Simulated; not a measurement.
# InGa3Se2: from a guess to a relaxed structure

Where does this trial cell of InGa3Se2 go when cell and atoms are let free?

Computed with an electronic-structure code (DFT PBE, scalar-relativistic, plane waves, PAW, unless a step's input says otherwise).

### 1 The starting structure

The structure is hexagonal, space group P6/mmm (No. 191). Conventional cell: a = 6.543 Å, b = 6.543 Å, c = 3.628 Å, α = 90.00°, β = 90.00°, γ = 120.00°. In (site symmetry 6/mmm) has 2 In at 3.63 Å and 12 Ga at 3.74 Å and 6 Se at 3.78 Å as nearest neighbours. Around Ga (site symmetry mmm) lie 4 Se at 2.62 Å. Around Se (site symmetry -6m2) lie 6 Ga at 2.62 Å and 3 In at 3.78 Å.

Structure file:

```
CELL_PARAMETERS angstrom
6.54284 0.00000 0.00000
-3.27142 5.66626 0.00000
0.00000 0.00000 3.62809
ATOMIC_POSITIONS crystal
In 0.00000 0.00000 0.00000
Ga 0.50000 0.00000 0.50000
Ga 0.50000 0.50000 0.50000
Ga 0.00000 0.50000 0.50000
Se 0.33333 0.66667 0.00000
Se 0.66667 0.33333 0.00000
```

A structure generator made this guess: species swapped into a database cell of LuB2Ru3 (P6/mmm, No. 191), with In on the Lu sites, Se on the B sites and Ga on the Ru sites. The dimensions are guesses.

### 2 A first look at the guess

input.yaml

```yaml
crystal:
  lattice:
    - [6.54283769, 0.0, 0.0]
    - [-3.27141885, 5.66626366, 0.0]
    - [0.0, 0.0, 3.62809372]
  atoms:
    - { symbol: In, position: [0.0, 0.0, 0.0] }
    - { symbol: Ga, position: [0.5, 0.0, 0.5] }
    - { symbol: Ga, position: [0.5, 0.5, 0.5] }
    - { symbol: Ga, position: [0.0, 0.5, 0.5] }
    - { symbol: Se, position: [0.33333333, 0.66666667, 0.0] }
    - { symbol: Se, position: [0.66666667, 0.33333333, 0.0] }
basis:
  ecutwfc: 420
kpoints:
  mp_grid: { grid: [3, 3, 6] }
hamiltonian:
  xc: pbe
scf:
  occupations: { method: gaussian, width: 0.1 }
  lower_state_search: "off"
output:
  forces: true
  stress: true
  eigenvalues: true
```

Command:

```sh
$ dft run input.yaml --threads 1 --pin off --max-ram 2560MiB --backend cpu --events-out ev --progress --plain --runs-dir out
```

The log of the run, cut to the lines that bear on the results:

```text
Warning: RAYON_NUM_THREADS=1 ignored (pool sized by the plan → 1); use --threads N
[...]
Pseudopotentials: kind: paw
Pseudopotential: In, paw, valence charge 13, recommended cutoff 420 eV (normal), In.paw
Pseudopotential: Ga, paw, valence charge 13, recommended cutoff 420 eV (normal), Ga.paw
Pseudopotential: Se, paw, valence charge 16, recommended cutoff 420 eV (normal), Se.paw
Functional definition: PBE
[...]
Crystal: 6 atoms, lattice volume = 134.506 Å³
Basis set: ecut = 420 eV, 2641 PW (Γ), exchange–correlation on 90×90×50 points (8 copies of the dense FFT grid, shifted against one another)
Bands: 51, of which v1, the nominal top of the filled ones, is band 42 counted from 1 (41 counted from 0)
[...]
SCF converged after 7 iterations
Free energy (F): -27884.223858 eV
[...]
E sigma→0 (E₀):  -27884.212019 eV
Entropy (-TS):   -0.023678 eV (-3.946 meV/atom)
Fermi energy:    9.478790 eV
[...]
--- Forces (eV/Å), atoms counted from 1 ---
  atom   1  In     0.00000000     0.00000000     0.00000000
  atom   2  Ga     0.00000000     0.00000000     0.00000000
  atom   3  Ga     0.00000000     0.00000000     0.00000000
  atom   4  Ga     0.00000000     0.00000000     0.00000000
  atom   5  Se     0.00000000    -0.00000000    -0.00000000
  atom   6  Se    -0.00000000     0.00000000     0.00000000
[...]
--- Stress (GPa, compression-positive) ---
        5.540637      -0.000000      -0.000000
       -0.000000       5.540637      -0.000000
       -0.000000      -0.000000      11.583225
  P = ⅓ Tr σ = 7.5548 GPa (75.548 kbar)
--- Band table (eV; the first three rows and the last of 12) ---
[...]
```

It took 4.2 s on 1 thread of Intel Xeon Platinum 8488C (Sapphire Rapids), shared host; peak memory 0.49 GiB.

The probe gives pressure 7.6 GPa, largest force 0.00 eV/Å, gap on this mesh none (metal). A cheap, loose relaxation comes first.

(Continued in part 2 of 3.)
